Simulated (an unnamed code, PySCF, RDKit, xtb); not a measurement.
# Which structure has the formula Si2H5OF+?, part 2 of 2

Given the formula Si2H5OF+ (charge +1, odd number of electrons) and nothing else, which arrangement of the atoms is the most stable in the gas at 600 K, and what are its properties?

xtb, the unnamed code and PySCF; isolated molecules. Earlier steps stand in the parts before.

## Step 11: c743c at CCSD(T)/def2-SVP

The input, input.yaml:

```yaml
crystal:
  periodic: [false, false, false]
  atoms:
    - {symbol: F, position_ang: [0.018621, 2.394012, -2.731274]}
    - {symbol: O, position_ang: [0.200631, 0.982967, -0.628611]}
    - {symbol: Si, position_ang: [-0.710362, 1.076671, -2.197864]}
    - {symbol: Si, position_ang: [1.484056, 2.146674, 0.003632]}
    - {symbol: H, position_ang: [-0.290813, -0.147996, -2.941593]}
    - {symbol: H, position_ang: [-0.040137, 0.263046, -0.011297]}
    - {symbol: H, position_ang: [2.549490, 2.065989, -1.004768]}
    - {symbol: H, position_ang: [0.784836, 3.435989, 0.090807]}
    - {symbol: H, position_ang: [1.780062, 1.501792, 1.293723]}
basis:
  gaussian:
    orbitals: def2-SVP
total_charge: 1
magnetization:
  spin_polarized: true
  initial_magnetization: 1
correlation:
  method: ccsd_t
  frozen_orbitals: {O: 1, H: 0, Si: 5, F: 1}
scf:
  omitted_lower_state_checks: [cluster_reference]
```

The run is started by

```bash
$ dft run input.yaml --threads 1 --pin off --max-ram 2610MiB --events-out events.jsonl --progress --plain --runs-dir runs
```

The program printed (excerpt; [...] marks lines left out):

```text
Warning: RAYON_NUM_THREADS=1 ignored (pool sized by the plan → 1); use --threads N
Functional definition: HF
  name "HF"
[...]
844 factors; integrals over basis functions are off by at most 1.2e-3 eV
[...]
mean field -20532.84427093 eV, -754.5681092948 hartree, gradient 2.7e-6 eV, S^2 0.754872; 0 other end points of the search recorded, 0 dependent functions left out
12 core orbitals not correlated: weight in the atoms' cores, before any rotation towards them, 1.000 or more for the frozen orbitals, at most 0.000 for the correlated occupied ones
reference -20532.84427093 eV, -754.5681092948 hartree; 13, 12 occupied and 64, 65 virtual orbitals, 844 factors
second order -14.83718740 eV of doubles, -0.00000000 eV of singles
cycle   1  -15.37090749 eV  change   -5.3e-1 eV  update   9.6e-2
[...]
cycle  10  -15.91771731 eV  change    1.1e-6 eV  update   2.2e-5
perturbative correction -0.30305053 eV, -0.0111369017 hartree
Total energy: -20549.06503877 eV, -755.1642115183 hartree
Checks for a lower state left out: cluster_reference
```

Wall time 24 s (1 thread of Arm Neoverse V2, shared host); peak memory 0.55 GiB.

## Step 12: The ranking

Energies in kcal/mol from c918c; G adds the thermal terms to the CCSD(T)/def2-SVP + MP2/def2-TZVPP - MP2/def2-SVP energy. The columns left of the relaxed level are at the tight-binding geometries.

```tsv
label	SMILES	spin	GFN2-xTB	HF/STO-3G	r2SCAN-D4/def2-SVP	B3LYP/6-31G*	HF/def2-SVP	MP2/def2-SVP	CCSD(T)/def2-SVP + MP2/def2-TZVPP - MP2/def2-SVP	G	share at equilibrium	T1
c918c	F[SiH2][OH+][SiH2]	doublet	0.0	0.0	0.0	0.0	0.0	0.0	0.0	0.0	73.3 %	0.013
c743b	F[SiH][OH+][SiH3]	doublet	5.4	-4.6	0.7	2.3	3.2	3.3	2.8	1.8	16.0 %	0.013
c743c	F[SiH][OH+][SiH3]	doublet	4.7	-1.1	0.0	1.8	2.4	2.4	2.3	2.3	10.7 %	0.013
```

Lowest found: c918c, `F[SiH2][OH+][SiH2]`, a doublet of point group C1. Bond lengths: F1–Si3 1.587 Å, O2–Si3 1.803 Å, O2–Si4 1.847 Å, Si3–H5 1.467 Å, Si3–H6 1.465 Å, O2–H7 0.979 Å, Si4–H8 1.481 Å, Si4–H9 1.484 Å. Some angles: F1–Si3–O2 103.1°, Si3–O2–Si4 129.1°, F1–Si3–H5 113.5°, F1–Si3–H6 112.2°, O2–Si3–H5 101.6°, O2–Si3–H6 103.0°, Si3–O2–H7 114.6°, Si4–O2–H7 114.8°, O2–Si4–H8 98.9°, O2–Si4–H9 101.6°.

```xyz
9

F    -0.0695   -1.1133   -0.2265
O     0.9556    1.2969   -0.6780
Si   -0.5767    0.3538   -0.5552
Si    2.2388    1.6068    0.6142
H    -1.1178    0.4943   -1.9118
H    -1.2553    0.9732    0.5856
H     1.2353    1.5035   -1.5934
H     1.4095    1.3762    1.8191
H     2.6113    3.0150    0.3330
```

## Step 13: Density, orbitals and dipole (PBE0/def2-TZVPD)

The input, input.yaml:

```yaml
crystal:
  periodic: [false, false, false]
  atoms:
    - {symbol: F, position_ang: [-0.069500, -1.113254, -0.226469]}
    - {symbol: O, position_ang: [0.955633, 1.296929, -0.677996]}
    - {symbol: Si, position_ang: [-0.576671, 0.353842, -0.555213]}
    - {symbol: Si, position_ang: [2.238776, 1.606799, 0.614212]}
    - {symbol: H, position_ang: [-1.117833, 0.494305, -1.911819]}
    - {symbol: H, position_ang: [-1.255343, 0.973209, 0.585637]}
    - {symbol: H, position_ang: [1.235294, 1.503469, -1.593426]}
    - {symbol: H, position_ang: [1.409490, 1.376244, 1.819147]}
    - {symbol: H, position_ang: [2.611271, 3.015026, 0.333047]}
basis:
  gaussian:
    orbitals: def2-TZVPD
output: {forces: true, orbitals: {seedname: orbitals}}
total_charge: 1
hamiltonian:
  xc: {name: PBE0}
magnetization:
  spin_polarized: true
  initial_magnetization: 1
```

The run is started by

```bash
$ dft run input.yaml --threads 1 --pin off --max-ram 2610MiB --events-out events.jsonl --progress --plain --runs-dir runs
```

The program printed (excerpt; [...] marks lines left out):

```text
Warning: RAYON_NUM_THREADS=1 ignored (pool sized by the plan → 1); use --threads N
Functional definition: PBE0
  name "PBE0"
[...]
1228 factors; their error is unknown
[...]
mean field -20585.78695080 eV, -756.5137168943 hartree, gradient 4.0e-5 eV, S^2 0.752025; 0 other end points of the search recorded, 0 dependent functions left out
[...]
reference -20585.78699185 eV, -756.5137184030 hartree; 25, 24 occupied and 186, 187 virtual orbitals, 1228 factors
Total energy: -20585.78699185 eV, -756.5137184030 hartree
Atom 0 at    -0.069500    -1.113254    -0.226469 Å, force    -0.244316     0.706147    -0.152348 eV/Å
Atom 1 at     0.955633     1.296929    -0.677996 Å, force     0.030048    -0.136257    -0.044200 eV/Å
Atom 2 at    -0.576671     0.353842    -0.555213 Å, force     0.715750    -0.298431     0.081604 eV/Å
Atom 3 at     2.238776     1.606799     0.614212 Å, force    -0.365170    -0.027815    -0.326562 eV/Å
Atom 4 at    -1.117833     0.494305    -1.911819 Å, force    -0.009134    -0.044377     0.014997 eV/Å
Atom 5 at    -1.255343     0.973209     0.585637 Å, force     0.003761    -0.040818     0.016369 eV/Å
Atom 6 at     1.235294     1.503469    -1.593426 Å, force    -0.129740    -0.095889     0.437790 eV/Å
Atom 7 at     1.409490     1.376244     1.819147 Å, force    -0.001608    -0.025798    -0.012820 eV/Å
Atom 8 at     2.611271     3.015026     0.333047 Å, force     0.000409    -0.036763    -0.014831 eV/Å
Dipole moment:     0.201365     0.681887    -0.231913 e Å
```

Run time: 20 s. Hardware: 1 thread of Arm Neoverse V2, shared host; peak memory 0.6 GiB.

## Step 14: Frequencies after a tight-binding relaxation (GFN2-xTB)

The input, start.xyz:

```xyz
9
c918c
F     -0.069500    -1.113254    -0.226469
O      0.955633     1.296929    -0.677996
Si    -0.576671     0.353842    -0.555213
Si     2.238776     1.606799     0.614212
H     -1.117833     0.494305    -1.911819
H     -1.255343     0.973209     0.585637
H      1.235294     1.503469    -1.593426
H      1.409490     1.376244     1.819147
H      2.611271     3.015026     0.333047
```

The run is started by

```bash
$ xtb start.xyz --gfn 2 --ohess tight --chrg 1 --uhf 1
```

The program printed (excerpt; [...] marks lines left out):

```text
* xtb version 6.7.1
[...]
          :  # basis functions                  33          :
[...]
          :  # electrons                        25          :
[...]
          :  Hamiltonian                  GFN2-xTB          :
[...]
          :  net charge                          1          :
          :  unpaired electrons                  1          :
[...]
   *** convergence criteria satisfied after 12 iterations ***
[...]
   *** GEOMETRY OPTIMIZATION CONVERGED AFTER 63 ITERATIONS ***
[...]
   *** convergence criteria satisfied after 3 iterations ***
[...]
         ::                     SUMMARY                     ::
         :::::::::::::::::::::::::::::::::::::::::::::::::::::
         :: total energy             -14.457319290312 Eh    ::
         :: gradient norm              0.000487142208 Eh/a0 ::
         :: HOMO-LUMO gap              1.975005492113 eV    ::
         ::.................................................::
         :: SCC energy               -14.535839002202 Eh    ::
         :: -> isotropic ES            0.133836190351 Eh    ::
         :: -> anisotropic ES         -0.003275291469 Eh    ::
         :: -> anisotropic XC         -0.009535867030 Eh    ::
         :: -> dispersion             -0.004473100245 Eh    ::
         :: repulsion energy           0.078519711889 Eh    ::
         :: add. restraining           0.000000000000 Eh    ::
         :: total charge               1.000000000000 e     ::
         :::::::::::::::::::::::::::::::::::::::::::::::::::::
[...]
        13        1.0000           -0.4894552             -13.3188 (HOMO)
        14                         -0.4168751             -11.3438 (LUMO)
[...]
molecular dipole:
                 x           y           z       tot (Debye)
 q only:        1.839       2.640      -0.960
   full:        1.596       2.566      -1.102       8.176
molecular quadrupole (traceless):
[...]
          | TOTAL ENERGY              -14.457319290312 Eh   |
          | TOTAL ENTHALPY            -14.400706545827 Eh   |
          | TOTAL FREE ENERGY         -14.440996264636 Eh   |
          | GRADIENT NORM               0.000487166921 Eh/α |
[...]
```

## Step 15: One electron fewer at the same geometry (PBE0/def2-TZVPD)

Changes to input.yaml since step 13:

```diff
@@ -15,8 +15,6 @@
     orbitals: def2-TZVPD
-output: {forces: true, orbitals: {seedname: orbitals}}
-total_charge: 1
+total_charge: 2
+magnetization:
+  spin_polarized: false
 hamiltonian:
   xc: {name: PBE0}
-magnetization:
-  spin_polarized: true
-  initial_magnetization: 1
```

The run is started by

```bash
$ dft run input.yaml --threads 1 --pin off --max-ram 2610MiB --events-out events.jsonl --progress --plain --runs-dir runs
```

The program printed:

```text
Warning: RAYON_NUM_THREADS=1 ignored (pool sized by the plan → 1); use --threads N
[... 2 set-up lines as earlier in the session ...]
  parameter a = 0.25
  parameter kappa = 0.804
  parameter beta = 0.06672455060314922
  exchange = (1 - a)*pbe_x(kappa = kappa, mu = beta*pi^2/3) + a*exact_x
  correlation = pbe_c(beta = beta)
1228 factors; their error is unknown
mean field evaluation 1: about -20547.2780 eV, gradient 1.3e2 eV
mean field evaluation 2: about -20306.5231 eV, gradient 2.7e2 eV
mean field evaluation 4: about -20569.7354 eV, gradient 2.6e1 eV
mean field evaluation 8: about -20571.1685 eV, gradient 7.0e-2 eV
mean field evaluation 16: about -20571.1899 eV, gradient 6.6e-5 eV
mean field -20571.18992244 eV, -755.9772859964 hartree, gradient 6.6e-5 eV, S^2 0.000000; 0 other end points of the search recorded, 0 dependent functions left out
reference -20571.18996156 eV, -755.9772874340 hartree; 24, 24 occupied and 187, 187 virtual orbitals, 1228 factors
Total energy: -20571.18996156 eV, -755.9772874340 hartree
```

Wall time 7.8 s (1 thread of Arm Neoverse V2, shared host).

Difference from the parent: 14.60 eV. Only this spin of the product was run; a higher spin can lie lower.

## Step 16: One electron more at the same geometry (PBE0/def2-TZVPD)

Changes to input.yaml since step 15:

```diff
@@ -13,8 +13,4 @@
 basis:
-  gaussian:
-    orbitals: def2-TZVPD
-total_charge: 2
-magnetization:
-  spin_polarized: false
-hamiltonian:
-  xc: {name: PBE0}
+  gaussian: {orbitals: def2-TZVPD}
+hamiltonian: {xc: {name: PBE0}}
+scf: {lower_state_search: "off"}
```

The run is started by

```bash
$ dft run input.yaml --threads 1 --pin off --max-ram 2610MiB --events-out events.jsonl --progress --plain --runs-dir runs
```

The program printed (excerpt; [...] marks lines left out):

```text
Warning: RAYON_NUM_THREADS=1 ignored (pool sized by the plan → 1); use --threads N
[... 2 set-up lines as earlier in the session ...]
[...]
1228 factors; their error is unknown
[...]
mean field -20591.86577327 eV, -756.7371094998 hartree, gradient 4.8e-6 eV, S^2 0.000000; 0 other end points of the search recorded, 0 dependent functions left out
reference -20591.86581659 eV, -756.7371110918 hartree; 25, 25 occupied and 186, 186 virtual orbitals, 1228 factors
Total energy: -20591.86581659 eV, -756.7371110918 hartree
Checks for a lower state left out: stability, starts, cluster_reference, orbital_swaps, neighbouring_geometries, increment
```

It took 6 s on 1 thread of Arm Neoverse V2, shared host.

Parent less the species with the added electron: 6.08 eV.

## Step 17: The quartet at the same geometry (PBE0/def2-TZVPD)

Changes to input.yaml since step 16:

```diff
@@ -13,4 +13,9 @@
 basis:
-  gaussian: {orbitals: def2-TZVPD}
-hamiltonian: {xc: {name: PBE0}}
-scf: {lower_state_search: "off"}
+  gaussian:
+    orbitals: def2-TZVPD
+total_charge: 1
+magnetization:
+  spin_polarized: true
+  initial_magnetization: 3
+hamiltonian:
+  xc: {name: PBE0}
```

The run is started by

```bash
$ dft run input.yaml --threads 1 --pin off --max-ram 2610MiB --events-out events.jsonl --progress --plain --runs-dir runs
```

The program printed (excerpt; [...] marks lines left out):

```text
Warning: RAYON_NUM_THREADS=1 ignored (pool sized by the plan → 1); use --threads N
[... 7 set-up lines as earlier in the session ...]
1228 factors; their error is unknown
mean field evaluation 1: about -20562.4227 eV, gradient 6.8e1 eV
mean field evaluation 2: about -20447.8532 eV, gradient 1.6e2 eV
mean field evaluation 4: about -20571.6907 eV, gradient 3.1e1 eV
mean field evaluation 8: about -20578.7228 eV, gradient 6.4e-1 eV
mean field evaluation 16: about -20578.7621 eV, gradient 3.7e-2 eV
mean field evaluation 32: about -20575.1367 eV, gradient 1.5e1 eV
mean field -20578.76206829 eV, -756.2555572239 hartree, gradient 2.2e-5 eV, S^2 3.756085; 3 other end points of the search recorded, 0 dependent functions left out
reference -20578.76211423 eV, -756.2555589121 hartree; 26, 23 occupied and 185, 188 virtual orbitals, 1228 factors
Total energy: -20578.76211423 eV, -756.2555589121 hartree
```

Wall time 32 s (1 thread of Arm Neoverse V2, shared host); peak memory 0.6 GiB.

It lies 7.02 eV above the doublet.

## Step 18: Stability of the SCF solution (PBE0/def2-SVP)

The input, input.xyz:

```xyz
9

F     -0.069500    -1.113254    -0.226469
O      0.955633     1.296929    -0.677996
Si    -0.576671     0.353842    -0.555213
Si     2.238776     1.606799     0.614212
H     -1.117833     0.494305    -1.911819
H     -1.255343     0.973209     0.585637
H      1.235294     1.503469    -1.593426
H      1.409490     1.376244     1.819147
H      2.611271     3.015026     0.333047
```

The input, calc.py:

```python
# F[SiH2][OH+][SiH2]
from pyscf import gto, dft

mol = gto.M(
    atom='input.xyz',
    basis='def2-svp',
    max_memory=1860,
    spin=1,
    charge=1,
    verbose=3,
)

myscf = dft.UKS(mol)
myscf.xc = 'pbe0'
myscf = myscf.density_fit(auxbasis='def2-universal-jkfit')
myscf.max_cycle = 100
myscf.grids.level = 3
myscf.kernel()
if not myscf.converged:
    myscf = myscf.newton().run(myscf.mo_coeff, myscf.mo_occ)

energy = myscf.e_tot
print(f'total energy: {energy:.8f} hartree')
mo_i, mo_e, stable_i, stable_e = myscf.stability(internal=True, external=True, return_status=True)
print('stable: internal', stable_i, 'external', stable_e)
```

The run is started by

```bash
$ OMP_NUM_THREADS=1 python calc.py
```

The program printed:

```text
WARN: HOMO -0.185361308014198 >= LUMO -0.1853613080142

converged SCF energy = -756.083620367875  <S^2> = 0.75144914  2S+1 = 2.0014486
total energy: -756.08362037 hartree
<class 'pyscf.df.df_jk.DFUKS'> wavefunction is stable in the internal stability analysis
<class 'pyscf.df.df_jk.DFUKS'> wavefunction is stable in the real -> complex stability analysis
<class 'pyscf.df.df_jk.DFUKS'> wavefunction has an UHF/UKS -> GHF/GKS instability
stable: internal True external False
```

The stability test raises a flag; for an open shell a flag towards a general spinor solution can be the free rotation of the spin.

## Step 19: What came out

What follows sums up all 2 parts.

| quantity | value |
| --- | --- |
| lowest structure found | F[SiH2][OH+][SiH2], doublet, C1 |
| next finalist | F[SiH][OH+][SiH3], doublet, 1.8 kcal/mol higher in G |
| share at equilibrium, among the finalists | 73.3 % |
| funnel | 24 starts, 14 minima at GFN2-xTB, 7 screening runs, 6 relaxed, 3 ranked |
| harmonic wavenumbers, lowest and highest (B3LYP/6-31G*) | 41 and 3659 cm⁻¹ |
| rotational constants, same geometry | 0.3278, 0.0725, 0.06455 cm⁻¹ |
| HOMO energy (highest over α and β) (PBE0/def2-TZVPD) | -12.12 eV |
| LUMO energy (lowest over α and β) (PBE0/def2-TZVPD) | -8.02 eV |
| vertical ionisation energy (to the singlet ion of charge +2) | 14.60 eV |
| vertical recombination energy (electron added) | 6.08 eV |
| vertical quartet less doublet | +7.02 eV |

The lowest structure found is `F[SiH2][OH+][SiH2]`. The margin, 1.8 kcal/mol, is modest. GFN2-xTB, r2SCAN-D4/def2-SVP, B3LYP/6-31G*, HF/def2-SVP and MP2/def2-SVP already put its bonding pattern lowest among the structures in one piece; HF/STO-3G favours the doublet F[SiH][OH+][SiH3]. The stability test raises a flag; for an open shell a flag towards a general spinor solution can be the free rotation of the spin. The search is not exhaustive (a finite list of starts, one conformer a finalist), so a lower isomer can't be ruled out. Patterns outside the rules of the enumeration were met only by chance.
